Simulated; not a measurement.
**LiAu2: one candidate structure**

Aim: relax LiAu2 from this start, Ti2Pd type (I4/mmm, No. 139), and see where it ends.

Computed with an electronic-structure code (DFT PBE, scalar-relativistic, plane waves, PAW, unless a step's input says otherwise).

### 1 The starting structure

The structure is tetragonal, space group I4/mmm (No. 139). The conventional cell has a = 3.206 Å, b = 3.206 Å, c = 10.431 Å, α = 90.00°, β = 90.00°, γ = 90.00°. Li (site symmetry 4/mmm) has 8 Au at 2.82 Å and 4 Li at 3.21 Å as nearest neighbours. Au (site symmetry 4mm) is surrounded by 4 Li at 2.82 Å and 9 Au at 2.94 to 3.34 Å.

As a file:

```
CELL_PARAMETERS angstrom
-1.60294 1.60294 5.21553
1.60294 -1.60294 5.21553
1.60294 1.60294 -5.21553
ATOMIC_POSITIONS crystal
Li 0.00000 0.00000 0.00000
Au 0.34000 0.34000 0.00000
Au 0.66000 0.66000 0.00000
```

### 2 Quick check of gap, pressure and forces

File input.yaml:

```yaml
crystal:
  lattice:
    - [-1.6029439688, 1.6029439688, 5.2155335478]
    - [1.6029439688, -1.6029439688, 5.2155335478]
    - [1.6029439688, 1.6029439688, -5.2155335478]
  atoms:
    - { symbol: Li, position: [0.0, 0.0, 0.0] }
    - { symbol: Au, position: [0.34, 0.34, 0.0] }
    - { symbol: Au, position: [0.66, 0.66, 0.0] }
basis:
  ecutwfc: 420
kpoints:
  mp_grid: { grid: [8, 8, 8] }
hamiltonian:
  xc: pbe
scf:
  occupations: { method: gaussian, width: 0.1 }
  lower_state_search: "off"
output:
  forces: true
  stress: true
  eigenvalues: true
```

Run with:

```console
dft run input.yaml --threads 1 --pin off --max-ram 2560MiB --backend cpu --events-out ev --progress --plain --runs-dir out
```

Standard output, shortened:

```text
Warning: RAYON_NUM_THREADS=1 ignored (pool sized by the plan → 1); use --threads N
[...]
Pseudopotentials: kind: paw
Pseudopotential: Li, paw, valence charge 3, recommended cutoff 420 eV (normal), Li.paw
Pseudopotential: Au, paw, valence charge 19, recommended cutoff 420 eV (normal), Au.paw
Functional definition: PBE
[...]
Crystal: 3 atoms, lattice volume = 53.604 Å³
Basis set: ecut = 420 eV, 1053 PW (Γ), FFT grids on a1+a3, a2+a3, a3, exchange–correlation on 48×48×80 points (8 copies of the dense FFT grid, shifted against one another)
Bands: 25, of which v1, the nominal top of the filled ones, is band 21 counted from 1 (20 counted from 0)
Symmetry: 16 space group operations
[...]
SCF iter   6: F=-26504.274248 eV  HF=-26504.274248 eV  |F-HF|=6.09e-9  |Δ(HF+E_count)|=   2.07e-9  Δρ=5.25e-6  dr2=1.99e-8  ethr=2.44e-10  ⟨swp⟩=5.8  Hψ=5613  notcnv=0
[...]
SCF converged after 6 iterations
Free energy (F): -26504.274248 eV
[...]
E sigma→0 (E₀):  -26504.271134 eV
Entropy (-TS):   -0.006228 eV (-2.076 meV/atom)
Fermi energy:    12.761240 eV
[...]
--- Forces (eV/Å), atoms counted from 1 ---
  atom   1  Li    -0.00000000     0.00000000     0.00000000
  atom   2  Au     0.00000000    -0.00000000     0.17766054
  atom   3  Au    -0.00000000    -0.00000000    -0.17766054
[...]
--- Stress (GPa, compression-positive) ---
       -5.011679       0.000000       0.000000
        0.000000      -5.011679       0.000000
        0.000000       0.000000      -6.436723
  P = ⅓ Tr σ = -5.4867 GPa (-54.867 kbar)
--- Band table (eV; the first three rows and the last of 59) ---
[... band rows left out ...]
[...]
```

Run time: 1.7 s. Hardware: 1 thread of Intel Xeon 6975P-C (Granite Rapids), shared host; peak memory 0.4 GiB.

Read-out: pressure -5.5 GPa, largest force 0.18 eV/Å, gap on this mesh none (metal). With stress or forces this large, a rough relaxation on a coarse mesh goes ahead of the careful one.

(Continued in part 2 of 3.)
